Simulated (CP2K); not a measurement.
**C2H4OSi (SMILES O=C1C[SiH2]1): AM1**

Aim: the vertical singlet–triplet gap of C2H4OSi at AM1, from 2 runs. 

The results are computed with CP2K 2026.2.

## 1. The system as given

The species is C2H4OSi (8 atoms), meant as a singlet with charge 0. SMILES: `O=C1C[SiH2]1`. The shape is that of a GFN2-xTB optimisation.

Bond lengths: O1–C2 1.196 Å, C2–C3 1.495 Å, C2–Si4 1.884 Å, C3–Si4 1.913 Å, C3–H5 1.083 Å, C3–H6 1.084 Å, Si4–H7 1.449 Å, Si4–H8 1.448 Å. Some angles: O1–C2–C3 139.0°, O1–C2–Si4 152.8°, C3–C2–Si4 67.8°, C2–C3–Si4 65.8°, C2–Si4–C3 46.4°, C2–C3–H5 115.7°, C2–C3–H6 114.6°, Si4–C3–H5 124.0°, Si4–C3–H6 119.0°, C2–Si4–H7 119.3°.

## 2. Energy and forces at AM1

File molecule.xyz:

```xyz
8

O     -0.429110     0.568530     2.135690
C     -0.249300     0.255310     0.995680
C      0.563930     0.691600    -0.180010
Si    -0.441610    -0.909190    -0.472930
H      1.635830     0.714380    -0.026770
H      0.231130     1.613620    -0.642160
H     -1.591050    -0.769570    -1.343580
H      0.280190    -2.164670    -0.465910
```

File gas.inp:

```
&GLOBAL
    PROJECT gas
    RUN_TYPE ENERGY_FORCE
    PRINT_LEVEL MEDIUM
&END GLOBAL
&FORCE_EVAL
    METHOD Quickstep
    &DFT
        CHARGE 0
        MULTIPLICITY 1
        # Quickstep
        &QS
            METHOD AM1
            EPS_DEFAULT 1.0E-10
            &SE
                &COULOMB
                    CUTOFF [angstrom] 50
                    RC_RANGE [angstrom] 0
                &END COULOMB
                &EXCHANGE
                    CUTOFF [angstrom] 50
                    RC_RANGE [angstrom] 0
                &END EXCHANGE
            &END SE
        &END QS
        # cluster boundary conditions
        &POISSON
            PERIODIC NONE
            POISSON_SOLVER ANALYTIC
        &END POISSON
        &SCF
            SCF_GUESS ATOMIC
            EPS_SCF 1.0E-06
            MAX_SCF 80
            &DIAGONALIZATION
                ALGORITHM STANDARD
            &END DIAGONALIZATION
            &MIXING
                METHOD DIRECT_P_MIXING
                ALPHA 0.4
            &END MIXING
        &END SCF
        &PRINT
            &MOMENTS
                PERIODIC F
                REFERENCE COM
                MAX_MOMENT 1
            &END MOMENTS
            &MO ON
                ENERGIES T
                OCCUPATION_NUMBERS T
                NDIGITS 6
                &EACH
                    QS_SCF 0
                &END EACH
                ADD_LAST NUMERIC
            &END MO
            &HIRSHFELD OFF
            &END HIRSHFELD
        &END PRINT
    &END DFT
    # structure
    &SUBSYS
        # vacuum box
        &CELL
            ABC [angstrom] 11.2 11.8 11.5
            PERIODIC NONE
        &END CELL
        &TOPOLOGY
            COORD_FILE_NAME molecule.xyz
            COORD_FILE_FORMAT XYZ
            &CENTER_COORDINATES
            &END CENTER_COORDINATES
        &END TOPOLOGY
    &END SUBSYS
    # extra output
    &PRINT
        &FORCES ON
        &END FORCES
    &END PRINT
&END FORCE_EVAL
```

Started as:

```console
$ OMP_NUM_THREADS=1 cp2k.psmp -i gas.inp -o gas.out
```

Standard output, cut to the lines that bear on the results:

```text
CP2K| version string:                                       CP2K version 2026.2
[...]
 GLOBAL| Method name                                                        CP2K
[...]
 GLOBAL| Run type                                                   ENERGY_FORCE
[...]
                             - Atoms:                                          8
[...]
                             - Spherical basis functions:                     20
[...]
 Number of electrons:                                                         22
[...]
     1 P_Mix/Diag. 0.40E+00    0.0     0.80799847       -20.7388617999 -2.07E+01
[...]
    21 DIIS/Diag.  0.17E-06    0.0     0.00000081       -26.2228023915 -4.57E-12
  *** SCF run converged in    21 steps ***
  Core-core repulsion energy [eV]:                           1226.32475462083130
  Core Hamiltonian energy [eV]:                             -1124.43160298823454
  Two-electron integral energy [eV]:                        -1630.90378660234205
  Electronic energy [eV]:                                   -1939.88349628940568
  Total energy [eV]:                                         -713.55874166857438
  Atomic reference energy [eV]:                               713.45992325884094
  Heat of formation [kcal/mol]:                                -2.27880684487883
[...]
 SE_DIPOLE| Moment [Debye]         -0.19409043       0.79744585       2.05649696
 SE_DIPOLE| Derivative [a.u.]       0.00000000       0.00000000       0.00000000
 ENERGY| Total FORCE_EVAL ( QS ) energy [hartree]            -26.222802391457847
 FORCES| Atomic forces [hartree/bohr]
 FORCES|   Atom     x               y               z               |f|
 FORCES|      1 -4.02055048E-03  1.31530947E-02  3.12276202E-02   3.41223239E-02
 FORCES|      2  9.49757905E-03 -1.97334232E-02 -5.04614573E-02   5.50088236E-02
 FORCES|      3 -2.36012738E-02 -2.02024220E-02  1.86242509E-02   3.62218263E-02
 FORCES|      4  1.11264706E-02  2.03904074E-02  7.34046167E-03   2.43608177E-02
 FORCES|      5  1.46106644E-02 -2.53184432E-03  7.26494095E-04   1.48461963E-02
 FORCES|      6 -4.77324508E-03  1.27344838E-02 -8.04296110E-03   1.58000053E-02
 FORCES|      7 -1.72459329E-03 -1.90485135E-03  3.03329115E-04   2.58740976E-03
 FORCES|      8 -1.11505140E-03 -1.90544504E-03  2.82262429E-04   2.22569821E-03
 FORCES| Sum     4.54497551E-16  1.11022302E-16  3.88578059E-16
 FORCES| Total atomic force                                       6.08183264E-16
[...]
```

It took 0.26 s on 1 thread of Arm Neoverse V1, shared host.

## 3. The triplet

molecule.xyz is that of step 2.

File job.inp:

```
&GLOBAL
  PROJECT_NAME job
  RUN_TYPE ENERGY_FORCE
  PRINT_LEVEL MEDIUM
&END GLOBAL

&FORCE_EVAL
  METHOD Quickstep
  &DFT
    MULTIPLICITY 3
    UKS T
    &QS
      METHOD AM1
      EPS_DEFAULT 1.0E-10
      &SE
        &COULOMB
          CUTOFF [angstrom] 50
          RC_RANGE [angstrom] 0
        &END COULOMB
        &EXCHANGE
          CUTOFF [angstrom] 50
          RC_RANGE [angstrom] 0
        &END EXCHANGE
      &END SE
    &END QS
    &POISSON
      PERIODIC NONE
      POISSON_SOLVER ANALYTIC
    &END POISSON
    &SCF
      SCF_GUESS ATOMIC
      EPS_SCF 1.0E-06
      MAX_SCF 40
      &OT
        MINIMIZER DIIS
        PRECONDITIONER FULL_ALL
      &END OT
      &OUTER_SCF
        EPS_SCF 1.0E-06
        MAX_SCF 8
      &END OUTER_SCF
    &END SCF
    &PRINT
      &MOMENTS
        PERIODIC F
        REFERENCE COM
        MAX_MOMENT 1
      &END MOMENTS
      &MO_CUBES
        NLUMO 3
        NHOMO -1
        WRITE_CUBE F
      &END MO_CUBES
      &HIRSHFELD OFF
      &END HIRSHFELD
    &END PRINT
  &END DFT
  &SUBSYS
    &CELL
      ABC 11.2 11.8 11.5
      PERIODIC NONE
    &END CELL
    &TOPOLOGY
      COORD_FILE_NAME molecule.xyz
      COORD_FILE_FORMAT XYZ
      &CENTER_COORDINATES
      &END CENTER_COORDINATES
    &END TOPOLOGY
  &END SUBSYS
  &PRINT
    &FORCES ON
    &END FORCES
  &END PRINT
&END FORCE_EVAL
```

Started as:

```console
$ OMP_NUM_THREADS=1 cp2k.psmp -i job.inp -o job.out
```

Standard output, cut to the lines that bear on the results:

```text
CP2K| version string:                                       CP2K version 2026.2
[...]
 GLOBAL| Method name                                                        CP2K
[...]
 GLOBAL| Run type                                                   ENERGY_FORCE
[...]
                             - Atoms:                                          8
[...]
                             - Spherical basis functions:                     20
[...]
 Number of electrons:                                                         12
[...]
     1 OT DIIS     0.15E+00    0.0     0.23020295       -21.6296371733 -2.16E+01
[...]
    21 OT DIIS     0.15E+00    0.0     0.00000080       -26.1565796674 -1.34E-09
  *** SCF run converged in    21 steps ***
  Core-core repulsion energy [eV]:                           1226.32475462083130
  Core Hamiltonian energy [eV]:                             -1117.99990473552566
  Two-electron integral energy [eV]:                        -1640.16315917841780
  Electronic energy [eV]:                                   -1938.08148432473445
  Total energy [eV]:                                         -711.75672970390315
  Atomic reference energy [eV]:                               713.45992325884094
  Heat of formation [kcal/mol]:                                39.27657955250061
[...]
 *** WARNING in qs_scf_post_se.F:140 :: Printing of MO cube files not ***
 *** implemented for Semi-Empirical method.                           ***
 ENERGY| Total FORCE_EVAL ( QS ) energy [hartree]            -26.156579667505191
 FORCES| Atomic forces [hartree/bohr]
 FORCES|   Atom     x               y               z               |f|
 FORCES|      1 -2.44736849E-03 -5.51990288E-03  1.18817896E-03   6.15391823E-03
 FORCES|      2  1.89592325E-02  5.87399514E-02  4.10424999E-02   7.41236885E-02
 FORCES|      3 -3.13970109E-02 -4.35655638E-02  5.10993878E-03   5.39429524E-02
 FORCES|      4  8.45808960E-03 -1.64011220E-02 -4.26359438E-02   4.64581509E-02
 FORCES|      5  1.42536163E-02 -3.51701464E-03  4.90780923E-03   1.54797145E-02
 FORCES|      6 -8.28036916E-03  1.29408358E-02 -4.87905154E-03   1.61193948E-02
 FORCES|      7 -8.10998687E-04 -9.97508032E-04 -2.24240208E-03   2.58478398E-03
 FORCES|      8  1.26480877E-03 -1.67967585E-03 -2.49102949E-03   3.25979755E-03
 FORCES| Sum     5.20417043E-18 -6.93889390E-16  1.66533454E-16
 FORCES| Total atomic force                                       7.13612612E-16
[...]
```

Run time: 1.2 s. Hardware: 1 thread of Arm Neoverse V1, shared host.

## 4. Summary of results

Level: AM1.

```
                                          quantity          value
                             singlet: total energy   -26.22280 Eh
                            singlet: dipole moment         2.21 D
                              singlet: HOMO energy       -9.41 eV
singlet: heat of formation at this unrelaxed shape  -2.3 kcal/mol
                 singlet: largest force on an atom     2.829 eV/Å
                             triplet: total energy   -26.15658 Eh
                            triplet: dipole moment         1.65 D
triplet: heat of formation at this unrelaxed shape  39.3 kcal/mol
                 triplet: largest force on an atom     3.812 eV/Å
  vertical energy of the triplet above the singlet       1.802 eV
```

At this shape the triplet lies 1.80 eV (42 kcal/mol) above the singlet. The largest force (singlet) is 2.83 eV/Å: the shape isn't a stationary point for this species at this level.
